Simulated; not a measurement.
# Filling a Woods-Saxon well (radius 8.92 bohr*, depth 5.88 hartree*, edge 0.46 bohr*), with a point charge of +1 at the centre, 1 to 11 electrons, part 2 of 2

a radial solver, non-relativistic spin-polarised Kohn-Sham, LDA (Slater exchange, Perdew-Wang correlation), spherically averaged shells.

## 11. 10 electrons

Trying: add 1d up. Settings of this run:

```ini
kind = woods-saxon
xc = PW
radius = 8.92  # bohr
depth = 5.88  # hartree
edge = 0.46  # bohr
z = 1  # e
electrons = 10
background = 0  # e
configuration = 1s2 1p6 1d(up 1, down 0) 2s(up 1, down 0)
```

Main fields of the result record, rounded:

```text
status: converged
energy_total [hartree]: -52.5461956
energy_kinetic [hartree]: 1.70223
energy_external [hartree]: -60.92627
energy_hartree [hartree]: 8.409749
energy_xc [hartree]: -1.731908
energy_background [hartree]: 0.0
orbitals [level, occupation, hartree, mean radius in bohr]:
  - ["1s up", 1, -4.53303, 3.77558]
  - ["1p up", 3, -4.46699, 5.76291]
  - ["1d up", 1, -4.39992, 5.98804]
  - ["2s up", 1, -4.44853, 3.72093]
  - ["1s down", 1, -4.50434, 5.11766]
  - ["1p down", 3, -4.45778, 5.76876]
r2_mean [bohr^2]: 31.30438
mag [bohr magneton]: 2
err: 3.9e-11
```

Trying: add 1d down. Changed: configuration = 1s2 1p6 1d(up 0, down 1) 2s(up 1, down 0).

Result:

```text
status: converged
energy_total [hartree]: -52.5446812
energy_kinetic [hartree]: 1.704529
energy_external [hartree]: -60.92371
energy_hartree [hartree]: 8.405766
energy_xc [hartree]: -1.731265
energy_background [hartree]: 0.0
orbitals [level, occupation, hartree, mean radius in bohr]:
  - ["1s up", 1, -4.53045, 3.55235]
  - ["1p up", 3, -4.46003, 5.75372]
  - ["2s up", 1, -4.44592, 3.92762]
  - ["1s down", 1, -4.51096, 5.17408]
  - ["1p down", 3, -4.46539, 5.77455]
  - ["1d down", 1, -4.39868, 5.98799]
r2_mean [bohr^2]: 31.32856
mag [bohr magneton]: 0
err: 3.7e-11
```

Trying: add 2s down. Changed: configuration = 1s2 1p6 2s2.

Result:

```text
status: converged
energy_total [hartree]: -52.4968751
energy_kinetic [hartree]: 1.72978
energy_external [hartree]: -61.18131
energy_hartree [hartree]: 8.699872
energy_xc [hartree]: -1.745214
energy_background [hartree]: 0.0
orbitals [level, occupation, hartree, mean radius in bohr]:
  - ["1s up", 1, -4.49151, 5.50643]
  - ["1p up", 3, -4.45184, 5.85926]
  - ["2s up", 1, -4.31394, 2.63322]
  - ["1s down", 1, -4.49151, 5.50643]
  - ["1p down", 3, -4.45184, 5.85926]
  - ["2s down", 1, -4.31394, 2.63322]
r2_mean [bohr^2]: 30.06828
mag [bohr magneton]: 0
err: 8.1e-10
alpha [bohr^3]: 293.9326
```

Trying: move 1d up to 1d down: the same state as a run above.

Trying: move 1d up to 2s down: the same state as a run above.

| candidate | configuration | above the lowest (hartree*) |
| --- | --- | --- |
| add 1d up | 1s2 1p6 1d(up 1, down 0) 2s(up 1, down 0) | lowest |
| add 1d down | 1s2 1p6 1d(up 0, down 1) 2s(up 1, down 0) | 0.00151 |
| add 2s down | 1s2 1p6 2s2 | 0.0493 |
| move 1d up to 1d down | 1s2 1p6 1d(up 0, down 1) 2s(up 1, down 0) | 0.00151 |
| move 1d up to 2s down | 1s2 1p6 2s2 | 0.0493 |

The series goes on from 1s2 1p6 1d(up 1, down 0) 2s(up 1, down 0).

## 12. Electron number 11

Trying: add 1d up. Settings of this run:

```ini
kind = woods-saxon
xc = PW
radius = 8.92  # bohr
depth = 5.88  # hartree
edge = 0.46  # bohr
z = 1  # e
electrons = 11
background = 0  # e
configuration = 1s2 1p6 1d(up 2, down 0) 2s(up 1, down 0)
```

Main fields of the result record, rounded:

```text
status: converged
energy_total [hartree]: -56.8772241
energy_kinetic [hartree]: 1.929362
energy_external [hartree]: -66.83658
energy_hartree [hartree]: 9.970479
energy_xc [hartree]: -1.940483
energy_background [hartree]: 0.0
orbitals [level, occupation, hartree, mean radius in bohr]:
  - ["1s up", 1, -4.38795, 4.03265]
  - ["1p up", 3, -4.32758, 5.82514]
  - ["1d up", 2, -4.26213, 6.03495]
  - ["2s up", 1, -4.30615, 3.51583]
  - ["1s down", 1, -4.35658, 5.23261]
  - ["1p down", 3, -4.31215, 5.82583]
r2_mean [bohr^2]: 32.4358
mag [bohr magneton]: 3
err: 1e-09
```

Trying: add 1d down. Changed: configuration = 1s2 1p6 1d(up 1, down 1) 2s(up 1, down 0).

Result:

```text
status: converged
energy_total [hartree]: -56.8689185
energy_kinetic [hartree]: 1.931157
energy_external [hartree]: -66.83363
energy_hartree [hartree]: 9.966412
energy_xc [hartree]: -1.932854
energy_background [hartree]: 0.0
orbitals [level, occupation, hartree, mean radius in bohr]:
  - ["1s up", 1, -4.38525, 3.8239]
  - ["1p up", 3, -4.3214, 5.81775]
  - ["1d up", 1, -4.25572, 6.03283]
  - ["2s up", 1, -4.30434, 3.71009]
  - ["1s down", 1, -4.36327, 5.28477]
  - ["1p down", 3, -4.31973, 5.83149]
  - ["1d down", 1, -4.25446, 6.0342]
r2_mean [bohr^2]: 32.45895
mag [bohr magneton]: 1
err: 4e-11
```

Trying: add 2s down. Changed: configuration = 1s2 1p6 1d(up 1, down 0) 2s2.

Result:

```text
status: converged
energy_total [hartree]: -56.815848
energy_kinetic [hartree]: 1.955943
energy_external [hartree]: -67.09378
energy_hartree [hartree]: 10.26682
energy_xc [hartree]: -1.944833
energy_background [hartree]: 0.0
orbitals [level, occupation, hartree, mean radius in bohr]:
  - ["1s up", 1, -4.35122, 5.61805]
  - ["1p up", 3, -4.31346, 5.91796]
  - ["1d up", 1, -4.25049, 6.08663]
  - ["2s up", 1, -4.16482, 2.59318]
  - ["1s down", 1, -4.34454, 5.59286]
  - ["1p down", 3, -4.30633, 5.91332]
  - ["2s down", 1, -4.16385, 2.59639]
r2_mean [bohr^2]: 31.26288
mag [bohr magneton]: 1
err: 7.8e-11
```

Trying: move 1d up to 1d down: the same state as a run above.

| candidate | configuration | above the lowest (hartree*) |
| --- | --- | --- |
| add 1d up | 1s2 1p6 1d(up 2, down 0) 2s(up 1, down 0) | lowest |
| add 1d down | 1s2 1p6 1d(up 1, down 1) 2s(up 1, down 0) | 0.00831 |
| add 2s down | 1s2 1p6 1d(up 1, down 0) 2s2 | 0.0614 |
| move 1d up to 1d down | 1s2 1p6 1d(up 1, down 1) 2s(up 1, down 0) | 0.00831 |

Kept: 1s2 1p6 1d(up 2, down 0) 2s(up 1, down 0).

## 13. Trends over these counts

| N | configuration | unpaired | chemical potential (hartree*) | addition energy (hartree*) | rms radius (bohr*) |
| --- | --- | --- | --- | --- | --- |
| 1 | 1s(up 1, down 0) | 1 | -6.359 | 0.455 | 1.83 |
| 2 | 1s2 | 0 | -5.903 | 0.339 | 2.75 |
| 3 | 1s2 1p(up 1, down 0) | 1 | -5.565 | 0.140 | 3.89 |
| 4 | 1s2 1p(up 2, down 0) | 2 | -5.425 | 0.145 | 4.43 |
| 5 | 1s2 1p(up 3, down 0) | 3 | -5.280 | 0.175 | 4.76 |
| 6 | 1s2 1p(up 3, down 0) 2s(up 1, down 0) | 4 | -5.105 | 0.150 | 5.01 |
| 7 | 1s2 1p(up 3, down 2) | 1 | -4.955 | 0.135 | 5.20 |
| 8 | 1s2 1p6 | 0 | -4.820 | 0.154 | 5.35 |
| 9 | 1s2 1p6 2s(up 1, down 0) | 1 | -4.666 | 0.197 | 5.48 |
| 10 | 1s2 1p6 1d(up 1, down 0) 2s(up 1, down 0) | 2 | -4.469 | 0.138 | 5.60 |
| 11 | 1s2 1p6 1d(up 2, down 0) 2s(up 1, down 0) | 3 | -4.331 | - | 5.70 |

Chemical potential E(N) - E(N-1); addition energy E(N+1) + E(N-1) - 2E(N).

Density of N = 11:

r (bohr*), 4πr² × density and a bar:
```
     0.23       0.12 #
     1.09       0.53 #####
     1.95       0.39 ###
     2.80       0.36 ###
     3.66       0.67 ######
     4.52       1.52 #############
     5.38       2.81 ########################
     6.24       3.50 ##############################
     7.10       2.32 ####################
     7.96       0.54 #####
     8.81       0.02 
     9.67       0.00 
    10.53       0.00 
    11.39       0.00
```

## 14. Results

This closing draws on all 2 parts.

```
               quantity                                      value
     closed shells at N                                    2 and 8
largest addition energy   0.455 hartree* at N = 1 (of N = 1 to 10)
most unpaired electrons                                 4 at N = 6
polarisability at N = 2                               48.22 bohr*³
configuration at N = 11  1s2 1p6 1d(up 2, down 0) 2s(up 1, down 0)
```

In words: All occupied shells are full at N = 2 and 8, but the largest second difference in range falls at N = 1. Among the lowest states kept at each count, up to 4 electrons are unpaired (N = 6), since exchange favours parallel spins. The model keeps every shell spherical, so real clusters and dots, which can deform, may order levels otherwise.
